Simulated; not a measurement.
**Nb4C3: a trial structure relaxed**

Aim: relax Nb4C3 from this start, structure listed in a database for this formula (Pm-3m, No. 221), and see where it ends.

Program: an electronic-structure code. Level of theory: DFT PBE, scalar-relativistic, plane waves, PAW. These are calculated values, not measurements.

### 1 The system as given

The structure is cubic, space group Pm-3m (No. 221). The conventional cell has a = 4.471 Å, b = 4.471 Å, c = 4.471 Å, α = 90.00°, β = 90.00°, γ = 90.00°. Nb (site symmetry 4/mmm) has 4 C at 2.24 Å as nearest neighbours. Nb (site symmetry m-3m) has 6 C at 2.24 Å as nearest neighbours. Around C (site symmetry 4/mmm) lie 6 Nb at 2.24 Å.

Structure file:

```
Nb C
1.0
     4.47077    0.00000    0.00000
     0.00000    4.47077    0.00000
     0.00000    0.00000    4.47077
Nb C
4 3
Direct
  0.00000 0.50000 0.00000
  0.00000 0.00000 0.50000
  0.50000 0.00000 0.00000
  0.50000 0.50000 0.50000
  0.50000 0.00000 0.50000
  0.50000 0.50000 0.00000
  0.00000 0.50000 0.50000
```

(A quick probe on a coarse mesh, which set the mesh and smearing, is not shown.)

### 3 Relaxing cell and atoms

The input, input.yaml:

```yaml
crystal:
  lattice:
    - [4.470766, 0.0, 0.0]
    - [0.0, 4.470766, 0.0]
    - [0.0, 0.0, 4.470766]
  atoms:
    - { symbol: Nb, position: [0.0, 0.5, 0.0] }
    - { symbol: Nb, position: [0.0, 0.0, 0.5] }
    - { symbol: Nb, position: [0.5, 0.0, 0.0] }
    - { symbol: Nb, position: [0.5, 0.5, 0.5] }
    - { symbol: C, position: [0.5, 0.0, 0.5] }
    - { symbol: C, position: [0.5, 0.5, 0.0] }
    - { symbol: C, position: [0.0, 0.5, 0.5] }
basis:
  ecutwfc: 420
kpoints:
  mp_grid: { grid: [8, 8, 8] }
hamiltonian:
  xc: pbe
scf:
  occupations: { method: gaussian, width: 0.1 }
output:
  forces: true
  stress: true
  eigenvalues: true
relax:
  adjacent_minimum: "off"
  f_tol: 0.01
  max_steps: 80
  cell: { stress_tol: 0.05 }
```

On the command line:

```
$ dft run input.yaml --threads 1 --pin off --max-ram 2560MiB --backend cpu --events-out ev --progress --plain --runs-dir out
```

Before running it: what results should come out?

**Answer**, as computed:

Formation energies count from the elements, computed with the same settings in runs not shown here.

```
                          quantity                                                                      value
                              cell  a = 4.451 Å, b = 4.451 Å, c = 4.451 Å, α = 90.00°, β = 90.00°, γ = 90.00°
                       space group                                                            Pm-3m (No. 221)
                            volume                                                              12.60 Å³/atom
                   gap on the mesh                                                               none (metal)
formation energy from the elements                                                             -0.429 eV/atom
```

The space group stayed Pm-3m, and from the first guess the volume went from 12.77 to 12.60 Å³/atom. With -0.43 eV/atom it lies under the elements, which doesn't yet make it stable against other compounds of them.

Wall times with 7 atoms in the input: PBE single point, 1.8 s; PBE cell relaxation, 33 s. They ran on one thread of Arm Neoverse V2. The times give a sense of scale, and aren't a controlled comparison. The hosts were shared with other jobs. The program was a development build.
